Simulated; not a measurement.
# Cs3Mn: one candidate structure, part 2 of 4

Where does Cs3Mn go from the start given, A15 type (Pm-3n, No. 223)?

DFT PBE, scalar-relativistic, plane waves, PAW. The steps go on from the part before.

**3. Rough relaxation on the coarse mesh**

Contents of input.yaml:

```yaml
crystal:
  lattice:
    - [6.7654639564, 0.0, 0.0]
    - [0.0, 6.7654639564, 0.0]
    - [0.0, 0.0, 6.7654639564]
  atoms:
    - { symbol: Cs, position: [0.0, 0.5, 0.25] }
    - { symbol: Cs, position: [0.0, 0.5, 0.75] }
    - { symbol: Cs, position: [0.25, 0.0, 0.5] }
    - { symbol: Cs, position: [0.75, 0.0, 0.5] }
    - { symbol: Cs, position: [0.5, 0.75, 0.0] }
    - { symbol: Cs, position: [0.5, 0.25, 0.0] }
    - { symbol: Mn, position: [0.0, 0.0, 0.0], spin: 4.7 }
    - { symbol: Mn, position: [0.5, 0.5, 0.5], spin: 4.7 }
basis:
  ecutwfc: 420
kpoints:
  mp_grid: { grid: [4, 4, 4] }
hamiltonian:
  xc: pbe
scf:
  occupations: { method: gaussian, width: 0.1 }
  lower_state_search: "off"
output:
  forces: true
  stress: true
  eigenvalues: true
  populations: true
magnetization:
  spin_polarized: true
relax:
  adjacent_minimum: "off"
  f_tol: 0.04
  max_steps: 70
  cell: { stress_tol: 0.4 }
```

On the command line:

```console
$ dft run input.yaml --threads 1 --pin off --max-ram 2560MiB --backend cpu --events-out ev --progress --plain --runs-dir out
```

The log of the run:

```text
Warning: RAYON_NUM_THREADS=1 ignored (pool sized by the plan → 1); use --threads N
Engine: dft, x86_64-unknown-linux-gnu
Pseudopotentials: kind: paw
Pseudopotential: Cs, paw, valence charge 9, recommended cutoff 420 eV (normal), Cs.paw
Pseudopotential: Mn, paw, valence charge 15, recommended cutoff 420 eV (normal), Mn.paw
Functional definition: PBE
  parameter kappa = 0.804
  parameter beta = 0.06672455060314922
  exchange = pbe_x(kappa = kappa, mu = beta*pi^2/3)
  correlation = pbe_c(beta = beta)
Crystal: 8 atoms, lattice volume = 309.665 Å³
Basis set: ecut = 420 eV, 6031 PW (Γ), exchange–correlation on 96×96×96 points (8 copies of the dense FFT grid, shifted against one another)
Bands: 57, of which v1, the nominal top of the filled ones, is band 42 counted from 1 (41 counted from 0)
Symmetry: 48 space group operations
Space group: Pm-3n (ITA 223), of the structure as read, at distance tolerance 6.8e-5 Å
Magnetic group: BNS 223.104 (UNI 1606), of the structure as read, at distance tolerance 6.8e-5 Å
k-points: 10 of 64
Non-local potential: Cs, projectors of the file, l = 0: 3, l = 1: 2, l = 2: 2, l = 3: 2
Non-local potential: Mn, projectors of the file, l = 0: 3, l = 1: 2, l = 2: 3, l = 3: 1
PAW form: soft (Blöchl's): semilocal exchange-correlation on the pseudo side does not see the compensation charge
PAW one-centre angular grid: Cs, 194 points (default); XC on 64 Gauss nodes
PAW one-centre angular grid: Mn, 590 points (default); XC on 64 Gauss nodes
Initial density: superposition of atomic densities (chi_scale 0.1, normalization cell, long waves kept (reshape's long-wave potential 0.00 eV rms))
Starting moments: Σ|m| = 9.4 μB on 2 of 8 sites
Initial wavefunctions: pseudopotential atomic-orbital guess
Functional: x = pbe(κ = 0.804, μ = 0.2195149727645171), c = pbe(β = 0.06672455060314922)
iter 1 solved again at ethr=2.40e-3 eV; its pass at ethr=3.10e-3 eV (dr2=2.01e0 eV) is discarded
SCF iter   1: F=—  HF=-41813.803811 eV  |F-HF|=—  |Δ(HF+E_count)|=         —  Δρ=1.72e-2 (↑1.72e-2 ↓6.30e-3)  dr2=2.12e0  dr2_m=1.21e-1  M=8.947 μB ∫|m|=9.836 μB  β_m=0.30  ethr=2.40e-3  ⟨swp⟩=1.1  Hψ=7269  notcnv=0
preconditioner: auto → Kerker (q_TF=auto, 2.195 Å⁻¹)  [metal: Δε(μ)=0.035 eV  Ē_g=8.610 eV  σ=0.100 eV  W_gap=0.19  n_scr=56 (ndim 8)  ℏωp=15.8 eV  f_vac=0.000  D(μ)=10.88/eV (n_scr^D=80)]
spin=Collinear: Kerker preconditioning applied to the charge; magnetization (m = ρ↑ − ρ↓) channel mixes plain (no charge-response kernel on spin).
SCF iter   2: F=—  HF=-41813.613977 eV  |F-HF|=—  |Δ(HF+E_count)|=   1.90e-1  Δρ=1.46e-2 (↑5.19e-3 ↓1.46e-2)  dr2=4.43e-1  dr2_m=2.21e-1  M=8.086 μB ∫|m|=9.315 μB  β_m=0.30  ethr=2.40e-3  ⟨swp⟩=2.9  Hψ=1749  notcnv=0
Mixer restart at iter 2: flushing history
spin-set hold released at iteration 2 (the charge has settled, or the pull on large starting moments outlasts its swing): the magnetisation degrees of freedom join the quasi-Newton model from the next iteration; the mixer history was flushed
SCF iter   3: F=—  HF=-41813.640099 eV  |F-HF|=—  |Δ(HF+E_count)|=   2.61e-2  Δρ=6.48e-3 (↑6.48e-3 ↓4.26e-3)  dr2=1.32e-1  dr2_m=6.51e-2  M=8.261 μB ∫|m|=9.589 μB  β_m=0.35  ethr=5.27e-4  ⟨swp⟩=2.5  Hψ=1731  notcnv=0  defer=29
SCF iter   4: F=—  HF=-41813.663694 eV  |F-HF|=—  |Δ(HF+E_count)|=   2.36e-2  Δρ=8.52e-3 (↑3.08e-3 ↓8.52e-3)  dr2=1.64e-1  dr2_m=8.21e-2  M=7.894 μB ∫|m|=9.428 μB  β_m=0.25  ethr=1.57e-4  ⟨swp⟩=2.1  Hψ=1431  notcnv=0  defer=39
SCF iter   5: F=—  HF=-41813.680607 eV  |F-HF|=—  |Δ(HF+E_count)|=   1.69e-2  Δρ=3.48e-3 (↑2.68e-3 ↓3.48e-3)  dr2=2.77e-2  dr2_m=2.32e-2  M=7.855 μB ∫|m|=9.570 μB  β_m=0.58  ethr=1.57e-4  ⟨swp⟩=2.0  Hψ=1512  notcnv=0  defer=53
SCF iter   6: F=—  HF=-41813.700305 eV  |F-HF|=—  |Δ(HF+E_count)|=   1.97e-2  Δρ=4.84e-4 (↑2.82e-4 ↓4.84e-4)  dr2=1.25e-3  dr2_m=2.45e-4  M=7.519 μB ∫|m|=9.723 μB  β_m=0.79  ethr=3.29e-5  ⟨swp⟩=2.7  Hψ=2163  notcnv=0  defer=59
SCF iter   7: F=—  HF=-41813.701953 eV  |F-HF|=—  |Δ(HF+E_count)|=   1.65e-3  Δρ=4.32e-4 (↑1.43e-4 ↓4.32e-4)  dr2=7.28e-4  dr2_m=1.54e-4  M=7.455 μB ∫|m|=9.777 μB  β_m=0.90  ethr=1.49e-6  ⟨swp⟩=2.1  Hψ=1723  notcnv=0  defer=59
SCF iter   8: F=—  HF=-41813.702894 eV  |F-HF|=—  |Δ(HF+E_count)|=   9.41e-4  Δρ=1.86e-4 (↑1.07e-4 ↓1.86e-4)  dr2=1.96e-4  dr2_m=1.60e-5  M=7.366 μB ∫|m|=9.819 μB  β_m=0.95  ethr=8.66e-7  ⟨swp⟩=2.0  Hψ=1635  notcnv=0  defer=59
SCF iter   9: F=—  HF=-41813.702979 eV  |F-HF|=—  |Δ(HF+E_count)|=   8.49e-5  Δρ=5.54e-5 (↑2.61e-5 ↓5.54e-5)  dr2=1.49e-5  dr2_m=2.48e-6  M=7.354 μB ∫|m|=9.835 μB  β_m=0.97  ethr=2.34e-7  ⟨swp⟩=2.4  Hψ=1455  notcnv=0  defer=59
SCF iter  10: F=—  HF=-41813.702934 eV  |F-HF|=—  |Δ(HF+E_count)|=   4.45e-5  Δρ=3.27e-5 (↑8.69e-6 ↓3.27e-5)  dr2=5.75e-6  dr2_m=6.86e-7  M=7.344 μB ∫|m|=9.840 μB  β_m=0.99  ethr=1.77e-8  ⟨swp⟩=2.0  Hψ=1836  notcnv=0  defer=67
SCF iter  11: F=—  HF=-41813.702938 eV  |F-HF|=—  |Δ(HF+E_count)|=   4.20e-6  Δρ=8.20e-6 (↑5.49e-6 ↓8.20e-6)  dr2=5.88e-7  dr2_m=1.76e-8  M=7.337 μB ∫|m|=9.842 μB  β_m=0.99  ethr=6.84e-9  ⟨swp⟩=2.0  Hψ=1767  notcnv=0  defer=67
SCF iter  12: F=—  HF=-41813.702938 eV  |F-HF|=—  |Δ(HF+E_count)|=   7.23e-8  Δρ=3.83e-6 (↑2.60e-6 ↓3.83e-6)  dr2=1.51e-7  dr2_m=2.19e-9  M=7.337 μB ∫|m|=9.843 μB  β_m=1.00  ethr=7.00e-10  ⟨swp⟩=1.9  Hψ=1227  notcnv=0  defer=67
iter 13 did not close the SCF: its close was put off until two iterations running show no level that it waits for move by more than its bar (scf_convergence_deferred on its scf_iter line)
SCF iter  13: F=-41813.702938 eV  HF=-41813.702938 eV  |F-HF|=1.02e-10  |Δ(HF+E_count)|=   5.20e-9  Δρ=2.19e-7 (↑2.19e-7 ↓1.90e-7)  dr2=5.98e-10  dr2_m=2.89e-11  M=7.337 μB ∫|m|=9.843 μB  β_m=0.96  ethr=1.19e-10  ⟨swp⟩=9.8  Hψ=4197  notcnv=0
iter 14 did not close the SCF: its close was put off until two iterations running show no level that it waits for move by more than its bar (scf_convergence_deferred on its scf_iter line)
SCF iter  14: F=-41813.702938 eV  HF=-41813.702938 eV  |F-HF|=1.78e-9  |Δ(HF+E_count)|=  2.76e-10  Δρ=4.90e-7 (↑2.77e-7 ↓4.90e-7)  dr2=1.99e-9  dr2_m=4.94e-11  M=7.337 μB ∫|m|=9.843 μB  β_m=0.96  ethr=1.00e-12  ⟨swp⟩=1.0  Hψ=3165  notcnv=0
SCF iter  15: F=-41813.702938 eV  HF=-41813.702938 eV  |F-HF|=2.18e-11  |Δ(HF+E_count)|=  7.28e-11  Δρ=5.37e-8 (↑2.90e-8 ↓5.37e-8)  dr2=1.69e-11  dr2_m=1.73e-12  M=7.337 μB ∫|m|=9.843 μB  ethr=1.00e-12  ⟨swp⟩=1.0  Hψ=2458  notcnv=0
SCF 1 converged in 15 iterations: F = -41813.702938 eV  dr2 = 1.69e-11
relax step   1: F+E_penalty+E_count = -41813.70293834 eV  Δ(F+E_penalty+E_count) = +0.000e0 eV  max|allowed force component| = 6.288e-18 eV/Å  Δτ_max = 0.0000 Å  P = +5.466 GPa  Ω = 309.665 Å³  (15 SCF iters, dr2 threshold 1.00e-7 eV, accepted)
[... from here on, the SCF cycles and remarks between the steps are left out ...]
relax step   2: F+E_penalty+E_count = -41814.99705211 eV  Δ(F+E_penalty+E_count) = -1.294e0 eV  max|allowed force component| = 1.623e-17 eV/Å  Δτ_max = 0.0000 Å  P = +3.365 GPa  Ω = 357.597 Å³  energy of the carried Pulay correction = -1.928e-3 eV  (11 SCF iters, dr2 threshold 8.00e-7 eV, accepted)
relax step   3: F+E_penalty+E_count = -41815.82684547 eV  Δ(F+E_penalty+E_count) = -8.298e-1 eV  max|allowed force component| = 1.297e-17 eV/Å  Δτ_max = 0.0000 Å  P = +1.824 GPa  Ω = 409.798 Å³  energy of the carried Pulay correction = -3.739e-3 eV  (9 SCF iters, dr2 threshold 8.00e-7 eV, accepted)
relax step   4: F+E_penalty+E_count = -41816.23850659 eV  Δ(F+E_penalty+E_count) = -4.117e-1 eV  max|allowed force component| = 1.612e-17 eV/Å  Δτ_max = 0.0000 Å  P = +0.531 GPa  Ω = 466.847 Å³  energy of the carried Pulay correction = -5.445e-3 eV  (9 SCF iters, dr2 threshold 8.00e-7 eV, accepted)
relax step   5: F+E_penalty+E_count = -41816.27848742 eV  Δ(F+E_penalty+E_count) = -3.998e-2 eV  max|allowed force component| = 1.399e-17 eV/Å  Δτ_max = 0.0000 Å  P = -0.068 GPa  Ω = 495.086 Å³  energy of the carried Pulay correction = -6.202e-3 eV  (7 SCF iters, dr2 threshold 7.05e-7 eV, accepted)
relax step   6: F+E_penalty+E_count = -41816.48307608 eV  Δ(F+E_penalty+E_count) = -2.046e-1 eV  max|allowed force component| = 1.207e-17 eV/Å  Δτ_max = 0.0000 Å  P = +0.616 GPa  Ω = 495.086 Å³  stress off target by 6.16e-1 GPa  SCF on the basis re-selected at this cell (its energy is not comparable with the rows above)  (10 SCF iters)
relax step   7: F+E_penalty+E_count = -41816.57309632 eV  Δ(F+E_penalty+E_count) = -9.002e-2 eV  max|allowed force component| = 1.478e-17 eV/Å  Δτ_max = 0.0000 Å  P = +0.332 GPa  Ω = 526.369 Å³  energy of the carried Pulay correction = -1.279e-3 eV  (7 SCF iters, dr2 threshold 8.00e-7 eV, accepted)
relax step   8: F+E_penalty+E_count = -41816.61840477 eV  Δ(F+E_penalty+E_count) = -4.531e-2 eV  max|allowed force component| = 1.022e-17 eV/Å  Δτ_max = 0.0000 Å  P = +0.048 GPa  Ω = 568.396 Å³  energy of the carried Pulay correction = -4.024e-3 eV  (11 SCF iters, accepted)
relax step   9: F+E_penalty+E_count = -41816.62086214 eV  Δ(F+E_penalty+E_count) = -2.457e-3 eV  max|allowed force component| = 9.365e-18 eV/Å  Δτ_max = 0.0000 Å  P = +0.046 GPa  Ω = 568.396 Å³  stress off target by 4.62e-2 GPa  SCF on the basis re-selected at this cell (its energy is not comparable with the rows above)  (6 SCF iters)
basis re-selected at this cell: Δ(F+E_penalty+E_count) = -2.457e-3 eV, ΔP = -0.002 GPa vs the last step (what re-selecting the basis moved, of the pressure what is left beyond the Pulay correction that the steps carried, after the strain that the cell walked since its last selection, with what the two solves' SCF thresholds leave and, on support functions, any second-order correction that the steps lacked; it is no measure of the basis error at this ecutwfc). The dense FFT grid was sized anew with the basis: this SCF ran on 60×60×60 points, the steps before it on 54×54×54, so part of this shift can come from that change (see relax.cell in the input reference). This SCF's stress stands 4.62e-2 GPa from its target on what of the cell is left free (relax.cell.stress_tol is 4.00e-1 GPa) and its largest allowed force component is 9.36e-18 eV/Å (relax.f_tol is 4.00e-2 eV/Å): within both
SCF converged after 6 iterations
Magnetization: 8.4556 μB (46.2278 up, 37.7722 down)
Absolute magnetization: 10.4203 μB (∫|ρ↑−ρ↓|, with the PAW one-centre terms)
Spin contamination: 0.9096 ħ² per cell (⟨S²⟩ above its minimum at these occupations)
Per-site moments (μB) at R_I (Å): [(-0.0438242172020895, 1.7084839886882228), (-0.04382421720208948, 1.7084839886882228), (-0.04382421720208878, 1.7084839886882228), (-0.04382421720208946, 1.7084839886882228), (-0.04382421720208956, 1.7084839886882228), (-0.04382421720209004, 1.7084839886882228), (4.715426598685054, 1.910143168588424), (4.715426598685066, 1.9101431685884245)]
Free energy (F): -41816.620862 eV
Harris-Foulkes:  -41816.620862 eV  (|F-HF|=1.67e-10)
Internal energy: -41816.564484 eV  (E = F + TS)
E sigma→0 (E₀):  -41816.592673 eV
Entropy (-TS):   -0.056379 eV (-7.047 meV/atom)
Fermi energy:    3.904481 eV
--- Per-component energies (eV) ---
  E_band       = -1287.803479
  E_kinetic    = 1437.004253
  E_local      = -8590.637164  (includes V_loc(G=0)·N_el)
  E_nonlocal   = 690.548792
  E_hartree    = 3473.277583
  E_xc         = -1255.632323
  E_vxc        = -1026.135596  (∫ρ·V_xc dr)
  E_paw        = -33015.394471  (= ΣΔE_a)
  E_vpaw       = -745.138801  (= ΣTr[D̂ρ^β])
  E_aug_tail   = -0.000028  (compensation charges beyond the density's cutoff)
  E_ewald      = -4555.731127
  E_smearing   = -0.056379  (= −TS)
  E_closure    = 0.000000  (closes the sum)
  Σ components = -41816.620862   (vs F -41816.620862, Δ=0.00e0)
--- Forces (eV/Å), atoms counted from 1 ---
  atom   1  Cs     0.00000000     0.00000000    -0.00000000
  atom   2  Cs    -0.00000000    -0.00000000     0.00000000
  atom   3  Cs     0.00000000     0.00000000     0.00000000
  atom   4  Cs    -0.00000000    -0.00000000    -0.00000000
  atom   5  Cs    -0.00000000     0.00000000     0.00000000
  atom   6  Cs     0.00000000     0.00000000    -0.00000000
  atom   7  Mn    -0.00000000     0.00000000     0.00000000
  atom   8  Mn     0.00000000    -0.00000000     0.00000000
  max |Σ_I F_I| component: 1.34e-17 eV/Å
--- Stress (GPa, compression-positive) ---
        0.046222      -0.000000       0.000000
       -0.000000       0.046222       0.000000
        0.000000       0.000000       0.046222
  P = ⅓ Tr σ = 0.0462 GPa (0.462 kbar)
--- Band table (eV; the first three rows and the last of 20) ---
  k-point 0 ↑: bands = ["-78.5418", "-78.5418", "-47.2898", "-47.2898", "-47.2898", "-47.2898", "-47.2898", "-47.2898", "-19.7889", "-19.7720", "-19.7720", "-19.7118", "-19.7118", "-19.7118", "-7.0751", "-7.0751", "-7.0024", "-6.6786", "-6.6786", "-6.6786", "-6.5053", "-6.5053", "-6.5053", "-6.4948", "-6.4948", "-6.4948", "-6.4520", "-6.4520", "-6.4520", "-6.2652", "-6.2652", "-6.2652", "0.3585", "0.3585", "0.3673", "0.3673", "0.4068", "0.4068", "0.4068", "0.4114", "0.4114", "0.4114", "0.8763", "1.4259", "4.0309", "4.0309", "4.0309", "4.3411", "4.3470", "4.3470", "4.3470", "4.4334", "4.4334", "4.9710", "4.9710", "4.9710", "5.7102"]
[... 3 lines left out ...]
--- Relaxed structure (7 steps of the walk, 7 accepted, 2 SCFs on fresh bases) ---
  F+E_penalty+E_count = -41816.62086214 eV   max|allowed force component| = 9.365e-18 eV/Å   (the final SCF, on the basis selected at the relaxed cell)
  cell:  # Å, volume = 568.3958 Å³
    - [8.283558733033809, 6.483964146103695e-33, 4.3654412072777335e-33]
    - [3.402476235084117e-33, 8.283558733033809, 1.5407439555097885e-33]
    - [3.3382785702712086e-33, 1.5407439555097885e-33, 8.283558733033809]
  atoms:
    - { symbol: Cs, position: [1.8099576167606508e-34, 0.5, 0.25] }
    - { symbol: Cs, position: [-2.5390558416568594e-35, 0.5, 0.7500000000000001] }
    - { symbol: Cs, position: [0.25, -4.718937214618029e-34, 0.5] }
    - { symbol: Cs, position: [0.7500000000000001, -7.928526197524117e-35, 0.5] }
    - { symbol: Cs, position: [0.5, 0.7500000000000001, 8.673563021134375e-35] }
    - { symbol: Cs, position: [0.5, 0.25, -1.7124726990444815e-34] }
    - { symbol: Mn, position: [7.227969184278664e-36, -2.5542531101981654e-34, -8.747696038409042e-36] }
    - { symbol: Mn, position: [0.5, 0.5, 0.5] }
--- Löwdin populations: 8 sites ---
  site symbol       q [e]    m [muB]
     0     Cs      8.8583    -0.1346
     1     Cs      8.8583    -0.1346
     2     Cs      8.8583    -0.1346
     3     Cs      8.8583    -0.1346
     4     Cs      8.8583    -0.1346
     5     Cs      8.8583    -0.1346
     6     Mn     15.0117     4.7224
     7     Mn     15.0117     4.7224
  spilling = 0.009842 (of n_electrons = 84.000000)
```

Run time: 2 min. Hardware: 1 thread of AMD EPYC 9R45 (Zen 5), shared host; peak memory 1.2 GiB.

Step by step:

| step | energy from step 1 (eV/cell) | largest force component (eV/Å) | pressure (GPa) | volume (Å³) |
| --- | --- | --- | --- | --- |
| 1 | 0.0000 | 0.0000 | 5.47 | 309.67 |
| 2 | -1.2941 | 0.0000 | 3.36 | 357.60 |
| 3 | -2.1239 | 0.0000 | 1.82 | 409.80 |
| 4 | -2.5356 | 0.0000 | 0.53 | 466.85 |
| 5 | -2.5755 | 0.0000 | -0.07 | 495.09 |
| 6 | -2.7801 | 0.0000 | 0.62 | 495.09 |
| 7 | -2.8702 | 0.0000 | 0.33 | 526.37 |
| 8 | -2.9155 | 0.0000 | 0.05 | 568.40 |
| 9 | -2.9179 | 0.0000 | 0.05 | 568.40 |

Step 1 is the start. Steps 6, 9 each repeat the geometry before them on a plane-wave basis chosen anew, so the energy can jump there without any move.

|  | before | after | change |
| --- | --- | --- | --- |
| a (Å) | 6.765 | 8.284 | +22.4 % |
| b (Å) | 6.765 | 8.284 | +22.4 % |
| c (Å) | 6.765 | 8.284 | +22.4 % |
| volume (Å³/atom) | 38.71 | 71.05 | +83.6 % |
| shortest distance (Å) | 3.383 | 4.142 | +22.4 % |
| space group (0.01 Å) | Pm-3n | Pm-3n | same |

Forces and stress were held to the start's 48 operations: a distortion of lower symmetry was not tested.

Site by site:

```
atom  moment in the atom's sphere (μB)  Löwdin electrons
 Cs1                             -0.04              8.86
 Cs2                             -0.04              8.86
 Cs3                             -0.04              8.86
 Cs4                             -0.04              8.86
 Cs5                             -0.04              8.86
 Cs6                             -0.04              8.86
 Mn7                              4.72             15.01
 Mn8                              4.72             15.01
```

The Löwdin counts miss 0.83 of the 84 electrons, which the atomic orbitals do not span, so they are no charges.

[end of part 2 of 4]
